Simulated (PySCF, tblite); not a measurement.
# GeH12OSi4: geometry, infrared bands and NMR shifts

What infrared bands and NMR shifts should GeH12OSi4 (`[SiH3][SiH2][Si@H]([SiH3])[O][GeH3]`) show?

The runs use tblite 0.8.0 and PySCF 2.14.0, with density-fitted response routines of our own; the level of theory stands in each step. All values are computed, except where a source is named. Atoms are numbered from 0 throughout.

## 1. Starting geometry

18 atoms, charge 0, multiplicity 1; geometry from: force field or distance geometry start.

Bonds of the start (Å): Si0–Si1 2.21, Si1–Si2 2.18, Si2–Si3 2.26, Si2–O4 1.68, O4–Ge5 1.77, Si0–H6 1.48, Si0–H7 1.47, Si0–H8 1.47, Si1–H9 1.50, Si1–H10 1.47, Si2–H11 1.49, Si3–H12 1.48, Si3–H13 1.44, Si3–H14 1.47, Ge5–H15 1.57, Ge5–H16 1.55, Ge5–H17 1.53.

## 2. Relaxing the molecule with GFN2-xTB

The job: settings as JSON, then the geometry in Å.

```
{"job": {"kind": "relax", "xc": "GFN2-xTB", "basis": "xTB"}, "charge": 0, "multiplicity": 1}
Si     2.822800     0.185600    -0.324500
Si     1.169100    -1.273400    -0.265100
Si    -0.737200    -0.556400     0.520500
Si    -2.337200    -1.194600    -0.936000
O     -0.839700     1.062000     0.961500
Ge    -0.876400     2.244400    -0.356700
H      4.025400    -0.566000    -0.761300
H      3.152700     0.728000     1.000900
H      2.656700     1.238400    -1.339400
H      1.617700    -2.445400     0.549500
H      0.960400    -1.806800    -1.619000
H     -1.036600    -1.342800     1.753900
H     -3.596600    -1.256900    -0.155700
H     -2.397100    -0.359900    -2.108900
H     -2.033300    -2.568100    -1.368300
H     -0.784500     3.646300     0.335400
H      0.383200     2.023500    -1.232300
H     -2.158100     2.248300    -1.195700
```

Started as:

```
$ OMP_NUM_THREADS=1 python probes_run.py task.json out
```

This one command runs all jobs of the session in turn.

Output:

```text
step      E/eV     max force
  0    -517.94424    2.447
  1    -518.14881    1.010
  2    -518.25007    0.719
  3    -518.31055    0.763
  4    -518.39228    0.653
  5    -518.45646    0.644
  6    -518.51933    0.654
  7    -518.57610    0.584
  8    -518.62517    0.590
  9    -518.66281    0.448
 10    -518.68761    0.392
 11    -518.70058    0.324
 12    -518.71444    0.351
 13    -518.72780    0.359
 14    -518.73698    0.242
 15    -518.74218    0.124
 16    -518.74514    0.129
 17    -518.74772    0.134
 18    -518.75077    0.163
 19    -518.75416    0.203
 20    -518.75747    0.178
 21    -518.76035    0.124
 22    -518.76261    0.122
 23    -518.76445    0.114
 24    -518.76637    0.142
 25    -518.76843    0.116
 26    -518.77022    0.102
 27    -518.77165    0.083
 28    -518.77300    0.101
 29    -518.77464    0.116
 30    -518.77673    0.161
 31    -518.77872    0.151
 32    -518.77998    0.093
 33    -518.78074    0.069
 34    -518.78149    0.084
 35    -518.78268    0.122
 36    -518.78461    0.151
 37    -518.78702    0.142
 38    -518.78892    0.103
 39    -518.78990    0.076
 40    -518.79045    0.073
 41    -518.79103    0.088
 42    -518.79193    0.098
 43    -518.79314    0.139
 44    -518.79435    0.129
 45    -518.79515    0.070
 46    -518.79560    0.050
 47    -518.79602    0.062
 48    -518.79662    0.085
 49    -518.79743    0.103
 50    -518.79823    0.076
 51    -518.79873    0.042
 52    -518.79898    0.036
 53    -518.79916    0.036
 54    -518.79935    0.033
 55    -518.79954    0.039
 56    -518.79971    0.035
 57    -518.79989    0.031
 58    -518.80006    0.029
 59    -518.80018    0.026
 60    -518.80024    0.018
 61    -518.80027    0.011
 62    -518.80029    0.014
 63    -518.80033    0.019
 64    -518.80039    0.020
 65    -518.80045    0.019
 66    -518.80051    0.014
 67    -518.80055    0.010
```

Along the way: (not every step is listed)

```
step  energy from step 0 (eV)  largest force (eV/Å)
   0                   0.0000                2.4466
   1                  -0.2046                1.0096
   2                  -0.3058                0.7186
   3                  -0.3663                0.7635
   4                  -0.4480                0.6527
   5                  -0.5122                0.6445
   6                  -0.5751                0.6543
   7                  -0.6319                0.5837
   8                  -0.6809                0.5897
  13                  -0.7836                0.3586
  18                  -0.8065                0.1627
  23                  -0.8202                0.1136
  28                  -0.8288                0.1006
  33                  -0.8365                0.0692
  38                  -0.8447                0.1034
  43                  -0.8489                0.1391
  48                  -0.8524                0.0851
  53                  -0.8549                0.0360
  58                  -0.8558                0.0295
  62                  -0.8560                0.0145
  63                  -0.8561                0.0193
  64                  -0.8561                0.0203
  65                  -0.8562                0.0191
  66                  -0.8563                0.0140
  67                  -0.8563                0.0102
```

Distances of close pairs at the start and the end, largest changes first:

```
   bond  before (Å)  after (Å)  change (Å)
Si1–Si2       2.183      2.327      +0.144
Si0–Si1       2.206      2.321      +0.115
Ge5–H15       1.566      1.495      -0.071
Si2–Si3       2.256      2.320      +0.065
 O4–Ge5       1.771      1.717      -0.054
Ge5–H16       1.550      1.501      -0.049
Si3–H13       1.441      1.472      +0.031
Ge5–H17       1.532      1.501      -0.031
```

The next job starts from the end point, and lists it.

## 3. Infrared spectrum with GFN2-xTB

The job: settings as JSON, then the geometry in Å.

```
{"job": {"kind": "ir", "xc": "GFN2-xTB", "basis": "xTB"}, "charge": 0, "multiplicity": 1}
Si     3.043822     0.178442    -0.278301
Si     1.345089    -1.402990    -0.255779
Si    -0.784802    -0.727292     0.392272
Si    -2.613228    -1.334859    -0.900643
O     -0.734186     0.921635     0.478586
Ge    -0.835503     2.396948    -0.393422
H      4.365386    -0.345278    -0.641732
H      3.211967     0.834912     1.022038
H      2.766002     1.249697    -1.245965
H      1.731745    -2.553466     0.583528
H      1.244956    -2.016221    -1.597949
H     -1.035233    -1.019924     1.818988
H     -3.928522    -1.251193    -0.251873
H     -2.729748    -0.511929    -2.115858
H     -2.466828    -2.724122    -1.347104
H     -0.649471     3.450619     0.650299
H      0.252636     2.402862    -1.427406
H     -2.192840     2.458476    -1.030853
```

Output:

```text
mode    cm-1     km/mol
  1     -45.4      0.14
  2     -14.0      0.08
  3      19.6      0.20
  4      43.1      0.17
  5      54.8      0.21
  6      63.6      0.42
  7      71.8      0.81
  8      98.6      1.13
  9     176.7     10.76
 10     186.5     15.41
 11     322.5     18.99
 12     342.4      3.61
 13     404.7     10.66
 14     411.4     44.25
 15     423.4     32.39
 16     447.5      4.60
 17     455.3     39.41
 18     461.8      8.55
 19     505.8     10.05
 20     549.5    308.76
 21     563.2    387.12
 22     580.1    361.17
 23     589.7     94.73
 24     637.1     80.84
 25     697.5    354.91
 26     748.4    300.11
 27     776.7    689.94
 28     790.6    303.73
 29     799.5    428.72
 30     802.4     61.22
 31     807.0    128.16
 32     816.6     68.53
 33     827.0     85.66
 34     831.3    220.91
 35     839.3    177.64
 36     899.4    272.96
 37    1934.1     64.49
 38    2002.0    484.62
 39    2041.9    370.79
 40    2084.3     99.02
 41    2105.8    367.93
 42    2130.9    216.44
 43    2176.6    291.91
 44    2191.5    507.70
 45    2205.7    267.96
 46    2219.3    348.25
 47    2228.4    176.27
 48    2230.1    422.25
```

Which atoms move in the most intense modes:

```
cm⁻¹  km/mol                                   atoms
 563   387.1                       H9 59 %, H11 17 %
 777   689.9    H7 15 %, H8 15 %, H13 15 %, H14 12 %
 800   428.7  H15 29 %, H14 21 %, H16 18 %, H12 12 %
2002   484.6                      H17 52 %, H16 46 %
2042   370.8                                H15 83 %
2106   367.9                      H10 85 %, H11 11 %
2192   507.7                                 H8 91 %
2230   422.2                       H7 51 %, H14 42 %
```

## 4. Nuclear shieldings: PBE0/pcSseg-1

The job, as its differences from that of step 3:

```diff
@@ -1,2 +1,2 @@
-{"job": {"kind": "ir", "xc": "GFN2-xTB", "basis": "xTB"}, "charge": 0, "multiplicity": 1}
+{"job": {"kind": "nmr", "xc": "PBE0", "basis": "pcSseg-1"}, "charge": 0, "multiplicity": 1}
 Si     3.043822     0.178442    -0.278301
```

Method: GIAO PBE0/pcSseg-1 NMR shielding, non-relativistic, gas phase.

Output:

```text
coarse grid: 67912 points
cycle   1  E = -3316.1704359185  dE = -5.243e-01  |g| = 1.168e+00  |ddm| = 3.868e+00
cycle   2  E = -3315.7708642980  dE =  3.996e-01  |g| = 1.810e+00  |ddm| = 2.456e+00
cycle   3  E = -3316.3062800185  dE = -5.354e-01  |g| = 3.385e-01  |ddm| = 2.106e+00
cycle   4  E = -3316.3259851207  dE = -1.971e-02  |g| = 7.736e-02  |ddm| = 3.275e-01
cycle   5  E = -3316.3264886186  dE = -5.035e-04  |g| = 8.741e-03  |ddm| = 4.812e-02
cycle   6  E = -3316.3264984278  dE = -9.809e-06  |g| = 2.756e-03  |ddm| = 1.279e-02
final grid: 136416 points
cycle   7  E = -3316.3264676858  dE = -4.249e-07  |g| = 2.551e-03  |ddm| = 8.540e-03
cycle   8  E = -3316.3264677995  dE = -1.137e-07  |g| = 2.455e-03  |ddm| = 7.955e-03
cycle   9  E = -3316.3264697644  dE = -1.965e-06  |g| = 2.974e-04  |ddm| = 4.013e-03
cycle  10  E = -3316.3264697808  dE = -1.637e-08  |g| = 4.967e-05  |ddm| = 2.792e-04
cycle  11  E = -3316.3264697814  dE = -5.784e-10  |g| = 5.836e-06  |ddm| = 5.948e-05
converged SCF energy = -3316.3264697814

GIAO shielding tensors (ppm)
atom      isotropic    diamagn.    paramagn.     s11        s22        s33       span
  0 Si     464.039     880.481    -416.442    448.614    463.461    480.042     31.428
  1 Si     476.531     882.454    -405.923    445.874    487.175    496.544     50.670
  2 Si     349.392     880.437    -531.045    268.175    319.973    460.028    191.852
  3 Si     468.299     880.859    -412.561    446.138    473.166    485.592     39.454
  4 O      360.417     406.662     -46.245    235.031    419.361    426.860    191.829
  5 Ge    1412.510    2757.319   -1344.809   1298.975   1307.150   1631.405    332.430
  6 H       27.999      28.628      -0.629     24.361     25.258     34.378     10.017
  7 H       28.036      29.749      -1.714     24.588     26.238     33.281      8.693
  8 H       27.991      30.097      -2.105     24.016     27.375     32.583      8.567
  9 H       28.340      30.117      -1.777     24.563     25.947     34.512      9.949
 10 H       28.305      30.668      -2.363     24.533     26.810     33.571      9.038
 11 H       25.309      29.943      -4.634     22.446     23.824     29.657      7.211
 12 H       28.017      29.080      -1.063     24.707     25.449     33.895      9.188
 13 H       27.980      30.125      -2.144     24.679     27.060     32.202      7.523
 14 H       28.509      29.295      -0.787     24.837     26.725     33.964      9.127
 15 H       26.886      29.175      -2.289     20.022     22.225     38.412     18.389
 16 H       26.750      30.642      -3.892     19.403     24.203     36.643     17.240
 17 H       26.805      29.539      -2.734     19.497     23.520     37.399     17.902
```

It took 98 s on 1 thread of Arm Neoverse N1, shared host; peak memory 1.1 GiB.

The references, computed at this level on geometries of the same kind, shield at (ppm): ¹H TMS 31.72, ²⁹Si TMS 349.2, ¹⁷O H2O 336.1, ⁷³Ge GeMe4 1331. Their shielding less the atom's gives the shift. The references are single molecules in the gas phase, so shifts against H2O, NH3, PH3, H3PO4 or CFCl3 are not on the usual liquid scales and can be off by tens of ppm. Atoms listed in one row are averaged.

```
        atoms                              environment  σ (ppm)  δ (ppm)
          H11  hydrogen on a silicon bonded to O, 2 Si    25.31     6.41
H15, H16, H17      hydrogen on a germanium bonded to O    26.81     4.90
   H6, H7, H8       hydrogen on a silicon bonded to Si    28.01     3.71
H12, H13, H14       hydrogen on a silicon bonded to Si    28.17     3.55
          H10     hydrogen on a silicon bonded to 2 Si    28.30     3.41
           H9     hydrogen on a silicon bonded to 2 Si    28.34     3.38
          Si2             silicon bonded to O, 2 Si, H    349.4     -0.2
          Si0                silicon bonded to Si, 3 H    464.0   -114.9
          Si3                silicon bonded to Si, 3 H    468.3   -119.1
          Si1              silicon bonded to 2 Si, 2 H    476.5   -127.4
           O4                  oxygen bonded to Ge, Si    360.4    -24.3
          Ge5               germanium bonded to O, 3 H     1413      -82
```

The run also stored atomic charges by several schemes (e):

```
atoms  Mulliken    IAO  Hirshfeld  ESP fit
  Si0      0.22   0.31       0.22     0.23
  Si1     -0.08   0.10       0.14     0.11
  Si2      0.50   0.61       0.25     0.39
  Si3      0.16   0.25       0.20     0.20
   O4     -0.85  -0.86      -0.33    -0.42
  Ge5      0.57   0.75       0.40     0.41
```

Mayer bond orders: Si0–Si1 0.90, Si1–Si2 0.83, Si2–Si3 0.89, Si2–O4 0.90, O4–Ge5 0.76.

The fields below are evaluated on a grid from the run's orbitals.

Frontier orbitals at PBE0/pcSseg-1, with the share of their density that lies nearest to each atom:

```
orbital  energy (eV)                                      lies on
   HOMO        -7.63  O4 23 %; Si1, Si2 about 18 % each; Si3 13 %
   LUMO        -1.23                  Si2 23 %; Si1 12 %; H11 9 %
```

ELF in a plane through or near 5 of the atoms.

Values, 10 rows by 14 columns:
```
0.00 0.00 0.00 0.00 0.00 0.00 0.00 0.00 0.00 0.00 0.00 0.00 0.00 0.00
0.00 0.00 0.00 0.00 0.00 0.00 0.00 0.00 0.00 0.00 0.00 0.00 0.00 0.00
0.00 0.00 0.00 0.00 0.32 1.00 0.89 0.01 0.00 0.01 0.01 0.00 0.00 0.00
0.00 0.00 0.01 0.01 0.14 0.97 0.73 0.29 0.13 0.18 0.16 0.12 0.01 0.00
0.00 0.00 0.09 0.23 0.47 0.58 0.82 0.19 0.14 0.80 0.92 1.00 0.57 0.00
0.00 0.00 0.14 0.99 0.96 0.13 0.08 0.76 0.48 0.13 0.38 0.91 0.08 0.00
0.00 0.00 0.03 0.64 0.32 0.00 0.20 0.78 0.58 0.01 0.00 0.00 0.00 0.00
0.00 0.00 0.00 0.00 0.00 0.01 0.70 0.75 0.32 0.24 0.01 0.00 0.00 0.00
0.00 0.00 0.00 0.00 0.00 0.01 0.96 1.00 0.31 0.01 0.00 0.00 0.00 0.00
0.00 0.00 0.00 0.00 0.00 0.00 0.00 0.00 0.00 0.00 0.00 0.00 0.00 0.00
```
The map spans 13.7 Å across and 12.2 Å up, centred on the molecule. Atoms in the plane (x, y in Å): Si2 (0.8, 0.6), O4 (0.5, -1.0), H7 (-3.4, -0.5), H9 (-1.5, 2.7), H15 (0.1, -3.5).

log10 of the density (e/Å³) in the same plane.

Ten even steps from ' ' (-4.0) to '@' (1.5):
```
                                                        
                                                        
                  ..........                            
              ..::::----::::..        ..                
            ..::--==++++==--::::..::::::::::..          
          ..::::==++####++==--------------::::..        
      ..::::----==++**##**++++==============----::..    
    ..::----====++++************++++++++++++++==::..    
    ..::--==++++++++********##%%##************++--::    
    ..::==++******++++++++**##@@##**++++++**++==--::    
    ..::==++**##**++====++**####**++==========--::..    
    ..::--==++**++==----++**%%@@##++==--::::::::..      
      ..::--======------++**####**++--::::....          
        ..::::::::::::--==++****++++----::..            
              ......::--++**##**++++==--::..            
                  ..::--++**##**++==--::..              
                    ::--==++++++==--::..                
                    ..::--------::::..                  
                        ..........                      
                                                        
```
The map spans 13.7 Å across and 12.2 Å up, centred on the molecule. Atoms in the plane (x, y in Å): Si2 (0.8, 0.6), O4 (0.5, -1.0), H7 (-3.4, -0.5), H9 (-1.5, 2.7), H15 (0.1, -3.5).

On the surface of density 0.002 e/bohr³ the electrostatic potential runs from -0.84 V near O4 to 1.39 V near Si2.

## 5. Summary of results

| quantity | value |
| --- | --- |
| strongest single infrared mode (GFN2-xTB) | 777 cm⁻¹, 690 km/mol |
| zero-point energy (GFN2-xTB) | 60.9 kcal/mol |
| ¹H shifts against TMS (PBE0/pcSseg-1, means over atoms taken as alike) | 6.41, 4.90, 3.71, 3.55, 3.41, 3.38 ppm |
| ²⁹Si shifts against TMS (PBE0/pcSseg-1) | -0.2, -114.9, -119.1, -127.4 ppm |
| ¹⁷O shifts against H2O (PBE0/pcSseg-1) | -24.3 ppm |
| ⁷³Ge shifts against GeMe4 (PBE0/pcSseg-1) | -82 ppm |
| surface potential, least and greatest | -0.84 V and 1.39 V |

**Reading.** Relaxing lowered the energy by 0.856 eV in 67 steps; the close pair that moved most is Si1–Si2, from 2.183 to 2.327 Å. The lowest mode is imaginary (45i cm⁻¹), so the xTB geometry is not a minimum. The strongest single mode, at 777 cm⁻¹, has its largest shares on H7, H8, H13 and H14 (the list is cut at 4 atoms). Unscaled tight-binding wavenumbers are off by several per cent, some by more. Its intensities can rank the bands wrongly. At PBE0/pcSseg-1: The widest tensor belongs to Ge5: span 332 ppm, with a paramagnetic part of -1345 ppm. By nearest atom (PBE0/pcSseg-1), the HOMO sits on O4 23 %; Si1, Si2 about 18 % each and the LUMO on Si2 23 %; Si1 12 %. Spin-orbit coupling is left out, which matters for shieldings and couplings at and beside the heavy atoms.
